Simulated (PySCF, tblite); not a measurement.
# C4H7B2BrSi: geometry, infrared bands and NMR shifts

What infrared bands and NMR shifts should C4H7B2BrSi (`C#CB[Si@H](BBr)C=C`) show?

Computed with tblite 0.8.0 and PySCF 2.14.0, with density-fitted response routines of our own, on a single molecule in the gas phase. Atoms count from 0, in the outputs and in this text.

### Step 1. The molecule as given

15 atoms, charge 0, multiplicity 1; geometry from: force field or distance geometry start.

Bonds of the start (Å): C0–C1 1.21, C1–B2 1.53, B2–Si3 1.95, Si3–B4 1.93, B4–Br5 2.01, Si3–C6 1.84, C6–C7 1.33, C0–H8 1.05, B2–H9 1.17, Si3–H10 1.48, B4–H11 1.18, C6–H12 1.08, C7–H13 1.08, C7–H14 1.09.

### Step 2. Optimising the geometry with GFN2-xTB

What the job is given:

```
{"job": {"kind": "relax", "xc": "GFN2-xTB", "basis": "xTB"}, "charge": 0, "multiplicity": 1}
C      3.215300     0.684800     0.206300
C      2.365600    -0.087400     0.578800
B      1.312100    -1.085200     1.073800
Si    -0.542200    -0.781200     0.537100
B     -0.735300    -1.209100    -1.331600
Br     0.000600     0.070300    -2.689300
C     -1.003200     0.978500     0.843900
C     -2.235600     1.417000     0.620000
H      3.945500     1.369200    -0.126900
H      1.633100    -2.195900     1.282500
H     -1.418600    -1.669200     1.334600
H     -0.783500    -2.351000    -1.640200
H     -0.254600     1.664200     1.226500
H     -2.488300     2.451500     0.794500
H     -3.015300     0.751600     0.246600
```

Run with:

```console
> OMP_NUM_THREADS=1 python probes_run.py task.json out
```

One launch serves the whole session: the jobs run in the order shown.

Standard output:

```text
step      E/eV     max force
  0    -551.53932    1.849
  1    -551.67370    1.802
  2    -551.74452    3.623
  3    -551.84565    0.895
  4    -551.87546    0.546
  5    -551.91364    0.348
  6    -551.93265    0.298
  7    -551.93960    0.228
  8    -551.94510    0.215
  9    -551.95005    0.199
 10    -551.95540    0.236
 11    -551.95895    0.195
 12    -551.96102    0.125
 13    -551.96247    0.100
 14    -551.96365    0.091
 15    -551.96459    0.079
 16    -551.96532    0.070
 17    -551.96591    0.055
 18    -551.96643    0.064
 19    -551.96684    0.057
 20    -551.96712    0.058
 21    -551.96738    0.054
 22    -551.96768    0.054
 23    -551.96804    0.058
 24    -551.96845    0.064
 25    -551.96886    0.070
 26    -551.96925    0.069
 27    -551.96967    0.065
 28    -551.97015    0.065
 29    -551.97070    0.085
 30    -551.97133    0.105
 31    -551.97199    0.103
 32    -551.97264    0.071
 33    -551.97330    0.064
 34    -551.97403    0.066
 35    -551.97473    0.089
 36    -551.97530    0.088
 37    -551.97570    0.061
 38    -551.97603    0.039
 39    -551.97637    0.051
 40    -551.97672    0.067
 41    -551.97707    0.068
 42    -551.97742    0.056
 43    -551.97776    0.048
 44    -551.97803    0.040
 45    -551.97819    0.030
 46    -551.97829    0.030
 47    -551.97842    0.034
 48    -551.97856    0.034
 49    -551.97867    0.024
 50    -551.97873    0.018
 51    -551.97876    0.017
 52    -551.97882    0.023
 53    -551.97891    0.031
 54    -551.97902    0.033
 55    -551.97911    0.021
 56    -551.97916    0.017
 57    -551.97920    0.017
 58    -551.97926    0.022
 59    -551.97936    0.034
 60    -551.97952    0.035
 61    -551.97977    0.060
 62    -551.98016    0.085
 63    -551.98082    0.108
 64    -551.98185    0.125
 65    -551.98323    0.139
 66    -551.98168    0.371
 67    -551.98589    0.145
 68    -551.98710    0.100
 69    -551.98801    0.144
 70    -551.98885    0.115
 71    -551.99128    0.085
 72    -551.99206    0.077
 73    -551.99291    0.118
 74    -551.99385    0.085
 75    -551.99527    0.096
 76    -551.99737    0.146
 77    -551.99868    0.136
 78    -551.99922    0.231
 79    -552.00120    0.073
 80    -552.00202    0.068
 81    -552.00378    0.163
 82    -552.00514    0.130
 83    -552.00706    0.122
 84    -552.00801    0.071
 85    -552.00843    0.052
 86    -552.00883    0.047
 87    -552.00906    0.083
 88    -552.00944    0.070
 89    -552.00972    0.079
 90    -552.01017    0.061
 91    -552.01055    0.069
 92    -552.01135    0.077
 93    -552.01204    0.064
 94    -552.01262    0.055
 95    -552.01296    0.044
 96    -552.01328    0.045
 97    -552.01379    0.050
 98    -552.01455    0.061
 99    -552.01522    0.125
100    -552.01554    0.070
101    -552.01604    0.057
102    -552.01635    0.054
103    -552.01672    0.047
104    -552.01696    0.068
105    -552.01712    0.118
106    -552.01731    0.050
107    -552.01746    0.043
108    -552.01757    0.033
109    -552.01763    0.017
110    -552.01772    0.024
111    -552.01781    0.038
112    -552.01792    0.035
113    -552.01802    0.020
114    -552.01814    0.018
115    -552.01827    0.028
116    -552.01836    0.025
117    -552.01840    0.012
118    -552.01841    0.011
119    -552.01842    0.010
120    -552.01844    0.011
121    -552.01845    0.009
```

Along the way: (not every step is listed)

```tsv
step	energy from step 0 (eV)	largest force (eV/Å)
0	0.0000	1.8490
1	-0.1344	1.8018
2	-0.2052	3.6230
3	-0.3063	0.8952
4	-0.3361	0.5456
5	-0.3743	0.3475
6	-0.3933	0.2980
7	-0.4003	0.2282
8	-0.4058	0.2148
18	-0.4271	0.0643
28	-0.4308	0.0653
38	-0.4367	0.0391
48	-0.4392	0.0340
58	-0.4399	0.0224
68	-0.4478	0.0999
78	-0.4599	0.2307
88	-0.4701	0.0697
98	-0.4752	0.0612
108	-0.4783	0.0334
116	-0.4790	0.0254
117	-0.4791	0.0116
118	-0.4791	0.0108
119	-0.4791	0.0105
120	-0.4791	0.0107
121	-0.4791	0.0093
```

Close pairs (by a distance rule), those that changed most:

```tsv
bond	before (Å)	after (Å)	change (Å)
B4–Br5	2.005	1.869	-0.137
Si3–C6	1.845	1.900	+0.055
Si3–B4	1.927	1.977	+0.050
C1–B2	1.533	1.490	-0.044
B2–Si3	1.954	1.974	+0.020
C7–H14	1.091	1.078	-0.013
B4–H11	1.184	1.175	-0.009
C6–C7	1.327	1.323	-0.005
```

The end geometry stands in the next job.

### Step 3. Vibrational analysis with GFN2-xTB

What the job is given:

```
{"job": {"kind": "ir", "xc": "GFN2-xTB", "basis": "xTB"}, "charge": 0, "multiplicity": 1}
C      3.104425     0.738654     0.379159
C      2.287810    -0.088071     0.713909
B      1.240432    -1.083362     1.076345
Si    -0.564528    -0.856382     0.308929
B     -0.489173    -1.342865    -1.605814
Br     0.344172    -0.202047    -2.829157
C     -1.058357     0.974418     0.429301
C     -2.127300     1.433341     1.058610
H      3.825016     1.451531     0.097335
H      1.531441    -1.995870     1.751553
H     -1.633891    -1.602816     1.015610
H     -0.881254    -2.358029    -2.048729
H     -0.398729     1.685229    -0.057107
H     -2.370991     2.484392     1.106417
H     -2.813486     0.769866     1.560105
```

Standard output:

```text
mode    cm-1     km/mol
  1      20.5      0.46
  2      35.6      1.83
  3      52.5      1.94
  4      64.1      1.28
  5      90.4      0.86
  6      97.7      1.15
  7     163.3      0.84
  8     219.8      2.16
  9     262.9      2.76
 10     312.0      5.32
 11     388.5     14.30
 12     481.8     21.78
 13     528.9     11.73
 14     547.0     14.56
 15     585.7      2.56
 16     611.1     50.24
 17     631.7     42.46
 18     663.2     28.71
 19     670.9     60.55
 20     701.0     32.74
 21     708.0      7.00
 22     758.3     24.80
 23     908.0     11.71
 24     914.1     18.28
 25    1000.3     19.84
 26    1025.5      6.47
 27    1047.1    154.98
 28    1080.4     26.46
 29    1264.6      3.56
 30    1416.1      0.55
 31    1661.8      1.72
 32    2104.4    454.22
 33    2162.8     21.78
 34    2609.1     95.60
 35    2627.8    120.17
 36    3014.2     38.64
 37    3067.0     40.69
 38    3097.5     35.29
 39    3360.9      0.63
```

Which atoms move in the most intense modes:

```tsv
cm⁻¹	km/mol	atoms
611	50.2	H9 28 %, B2 23 %, H11 18 %, B4 14 %
632	42.5	H8 48 %, H10 17 %
671	60.5	H10 64 %, C6 17 %
1047	155.0	H11 73 %, B4 18 %
2104	454.2	H10 97 %
2609	95.6	H11 92 %
2628	120.2	H9 92 %
3067	40.7	H13 85 %
```

### Step 4. NMR shieldings: PBE0/pcSseg-1

The job, as its differences from that of step 3:

```diff
@@ -1,2 +1,2 @@
-{"job": {"kind": "ir", "xc": "GFN2-xTB", "basis": "xTB"}, "charge": 0, "multiplicity": 1}
+{"job": {"kind": "nmr", "xc": "PBE0", "basis": "pcSseg-1"}, "charge": 0, "multiplicity": 1}
 C      3.104425     0.738654     0.379159
```

With the program's defaults for keys left out, this is: GIAO PBE0/pcSseg-1 NMR shielding, non-relativistic, gas phase.

Standard output:

```text
coarse grid: 62128 points
cycle   1  E = -3068.8395472548  dE = -4.212e-01  |g| = 7.918e-01  |ddm| = 3.699e+00
cycle   2  E = -3068.8239151338  dE =  1.563e-02  |g| = 5.935e-01  |ddm| = 9.373e-01
cycle   3  E = -3068.8739511199  dE = -5.004e-02  |g| = 2.798e-01  |ddm| = 6.766e-01
cycle   4  E = -3068.8913444590  dE = -1.739e-02  |g| = 1.065e-01  |ddm| = 2.392e-01
cycle   5  E = -3068.8941773635  dE = -2.833e-03  |g| = 1.957e-02  |ddm| = 9.683e-02
cycle   6  E = -3068.8942810996  dE = -1.037e-04  |g| = 5.411e-03  |ddm| = 2.311e-02
cycle   7  E = -3068.8942874457  dE = -6.346e-06  |g| = 1.830e-03  |ddm| = 6.493e-03
final grid: 129856 points
cycle   8  E = -3068.8942958969  dE =  1.532e-06  |g| = 3.071e-03  |ddm| = 4.935e-03
cycle   9  E = -3068.8942907806  dE =  5.116e-06  |g| = 5.366e-03  |ddm| = 6.787e-03
cycle  10  E = -3068.8942983946  dE = -7.614e-06  |g| = 3.736e-04  |ddm| = 4.338e-03
cycle  11  E = -3068.8942984309  dE = -3.637e-08  |g| = 7.887e-05  |ddm| = 3.387e-04
cycle  12  E = -3068.8942984326  dE = -1.649e-09  |g| = 2.150e-05  |ddm| = 7.806e-05
cycle  13  E = -3068.8942984327  dE = -1.392e-10  |g| = 4.003e-06  |ddm| = 1.981e-05
converged SCF energy = -3068.8942984327

GIAO shielding tensors (ppm)
atom      isotropic    diamagn.    paramagn.     s11        s22        s33       span
  0 C       11.500     261.518    -250.018     -7.907     16.837     25.571     33.477
  1 C       84.785     256.282    -171.497    -21.033    -18.620    294.008    315.041
  2 B        8.636     196.472    -187.836   -115.297      0.337    140.867    256.164
  3 Si     392.446     881.853    -489.406    371.283    375.501    430.555     59.273
  4 B       -4.132     194.404    -198.537   -108.851    -23.909    120.364    229.215
  5 Br    1733.721    3125.727   -1392.006    868.621   1317.794   3014.748   2146.127
  6 C       45.295     261.980    -216.686    -68.096     37.077    166.903    234.998
  7 C       46.505     252.713    -206.208    -75.769     55.187    160.097    235.866
  8 H       23.992      33.385      -9.393     21.202     24.402     26.372      5.170
  9 H       22.840      28.018      -5.178     15.456     26.082     26.981     11.525
 10 H       27.006      29.998      -2.992     23.941     25.824     31.252      7.312
 11 H       22.173      28.590      -6.418     16.813     23.330     26.375      9.561
 12 H       24.740      34.148      -9.408     21.576     24.389     28.255      6.679
 13 H       25.424      29.256      -3.832     22.038     24.454     29.780      7.742
 14 H       25.696      30.579      -4.883     22.420     24.622     30.047      7.627
```

Wall time 75 s (1 thread of Arm Neoverse N1, shared host); peak memory 0.88 GiB.

Shifts follow as δ = σ(reference) − σ, with reference shieldings (ppm) from runs at the same level and on the same kind of geometry: 1H TMS 31.72, 13C TMS 186.9, 29Si TMS 349.2, 11B BF3·OEt2 100.1, 79Br HBr 2622. The references are single molecules in the gas phase.

```tsv
atoms	environment	σ (ppm)	δ (ppm)	δ scaled to CDCl3
C0	terminal alkyne carbon	11.5	175.4	169.3
C6	alkene CH	45.3	141.6	136.3
C7	terminal =CH2 carbon	46.5	140.4	135.1
C1	alkyne carbon	84.8	102.1	97.8
H11	hydrogen on a boron bonded to Br, Si	22.17	9.54	–
H9	hydrogen on a boron bonded to C, Si	22.84	8.88	–
H8	hydrogen on a terminal alkyne carbon	23.99	7.72	7.39
H12	hydrogen on an alkene CH	24.74	6.98	6.68
H13	hydrogen on a terminal =CH2 carbon	25.42	6.29	6.04
H14	hydrogen on a terminal =CH2 carbon	25.70	6.02	5.78
H10	hydrogen on a silicon bonded to C, 2 B	27.01	4.71	–
B4	boron bonded to Br, Si, H	-4.1	104.2	–
B2	boron bonded to C, Si, H	8.6	91.4	–
Si3	silicon bonded to C, 2 B, H	392.4	-43.3	–
Br5	bromine bonded to B	1734	888	–
```

The scaled column applies a straight-line fit of computed shieldings to shifts measured in CDCl3, with any fitted terms for Cl, Br or S neighbours (root-mean-square error 0.16 ppm for H, 1.9 ppm for C).

Charges from the same density, by scheme (e):

```tsv
atoms	Mulliken	IAO	Hirshfeld	ESP fit
C0	-0.21	-0.16	-0.05	-0.31
C1	-0.03	-0.11	-0.11	-0.15
B2	0.06	-0.12	0.09	0.28
Si3	0.43	0.61	0.21	0.18
B4	0.00	-0.23	0.05	0.11
Br5	-0.17	0.05	0.00	-0.08
C6	-0.47	-0.39	-0.14	-0.11
C7	-0.15	-0.29	-0.09	-0.44
```

Mayer bond orders: C0–C1 2.43, C1–B2 1.11, B2–Si3 0.93, Si3–B4 0.92, B4–Br5 1.21, Si3–C6 0.88, C6–C7 2.00.

### Step 5. Summary of results

| quantity | value |
| --- | --- |
| strongest single infrared mode (GFN2-xTB) | 2104 cm⁻¹, 454 km/mol |
| zero-point energy (GFN2-xTB) | 58.6 kcal/mol |
| 13C shifts against TMS (PBE0/pcSseg-1) | 175.4, 141.6, 140.4, 102.1 ppm |
| 1H shifts against TMS (PBE0/pcSseg-1) | 9.54, 8.88, 7.72, 6.98, 6.29, 6.02, 4.71 ppm |
| 11B shifts against BF3·OEt2 (PBE0/pcSseg-1) | 104.2, 91.4 ppm |
| 29Si shifts against TMS (PBE0/pcSseg-1) | -43.3 ppm |
| 79Br shifts against HBr (PBE0/pcSseg-1) | 888 ppm |

In words: Relaxing lowered the energy by 0.479 eV in 121 steps; the close pair that moved most is B4–Br5, from 2.005 to 1.869 Å. All 39 modes are real, so the xTB geometry is a minimum. The strongest single mode, at 2104 cm⁻¹, moves mainly H10. Unscaled tight-binding wavenumbers are off by several per cent, some by more. Its intensities can rank the bands wrongly. At PBE0/pcSseg-1: Shielding is most anisotropic at Br5 (span 2146 ppm, paramagnetic term -1392 ppm). Spin-orbit coupling is left out, which matters for shieldings and couplings at and beside the heavy atoms.
